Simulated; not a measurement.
CH4Si, SMILES C[SiH]: the interaction energy of a dimer with the counterpoise correction, run with the program's Python interface.

`run_dimer.py`:
```python
"""Binding of a CH4Si dimer at a trial geometry."""

from dataclasses import dataclass

import dft as az


@dataclass
class Options:
    basis_set: str = "cc-pVDZ"
    xc: str = "PBE"
    vdw: str = "d3bj"


cfg = Options()

FIRST = [
    ("C", (-0.1429, -0.3847, -0.4389)),
    ("Si", (0.7686, 0.3435, 1.0629)),
    ("H", (-1.1999, -0.5169, -0.2179)),
    ("H", (0.2675, -1.3506, -0.7158)),
    ("H", (-0.0578, 0.2776, -1.298)),
    ("H", (0.3644, 1.6311, 1.6077)),
]
SECOND = [
    ("C", (-1.4469, -2.1828, 2.9944)),
    ("Si", (-2.1542, -2.0208, 4.7523)),
    ("H", (-0.3718, -2.3464, 3.0281)),
    ("H", (-1.6337, -1.2857, 2.4127)),
    ("H", (-1.9003, -3.0238, 2.474)),
    ("H", (-1.9988, -3.1104, 5.7044)),
]

def energy(atoms, ghosts=()):
    molecule = az.Crystal.molecule()
    for symbol, xyz in atoms:
        molecule = molecule.atom(symbol, xyz)
    calc = (
        molecule.calculation()
        .basis(gaussian=cfg.basis_set)
        .functional(cfg.xc, dispersion=cfg.vdw)
    )
    deck = calc.input()
    if ghosts:
        deck = deck.set(az.key.basis.gaussian.ghost_atoms, [{"symbol": s, "position_ang": list(xyz)} for s, xyz in ghosts])
    return az.Session.from_dict(deck).plan().execute().report["free_energy_ev"]

# monomers in their own basis and in the basis of the dimer
both = energy(FIRST + SECOND)
alone = energy(FIRST) + energy(SECOND)
ghosted = energy(FIRST, SECOND) + energy(SECOND, FIRST)
print(f"dimer {both:.6f} eV")
print(f"interaction, uncorrected   {23.060548 * (both - alone):8.3f} kcal/mol")
print(f"interaction, counterpoise  {23.060548 * (both - ghosted):8.3f} kcal/mol")
print(f"basis-set superposition    {23.060548 * (alone - ghosted):8.3f} kcal/mol")
```

How large is the interaction at this pose, and how much of it is basis-set superposition?

Uncorrected it is -2.041 kcal/mol, with the counterpoise correction -1.605 kcal/mol; the difference, 0.44 kcal/mol, is the superposition error.

The run itself:

Running `python run_dimer.py` prints:
```text
dimer -17943.382990 eV
interaction, uncorrected     -2.041 kcal/mol
interaction, counterpoise    -1.605 kcal/mol
basis-set superposition       0.436 kcal/mol
```

Notes:
- Total energies depend on the basis set; only differences at equal settings carry meaning.
- The dimer is a generated trial pose of unrelaxed monomers, not a minimum, so the figure is no binding energy, and the basis set is small.
- It ran for 9.1 s on 1 thread of Arm Neoverse V1 (shared host), peak memory 0.2 GiB.

(Lines on the test bed's own set-up are left out of the output.)
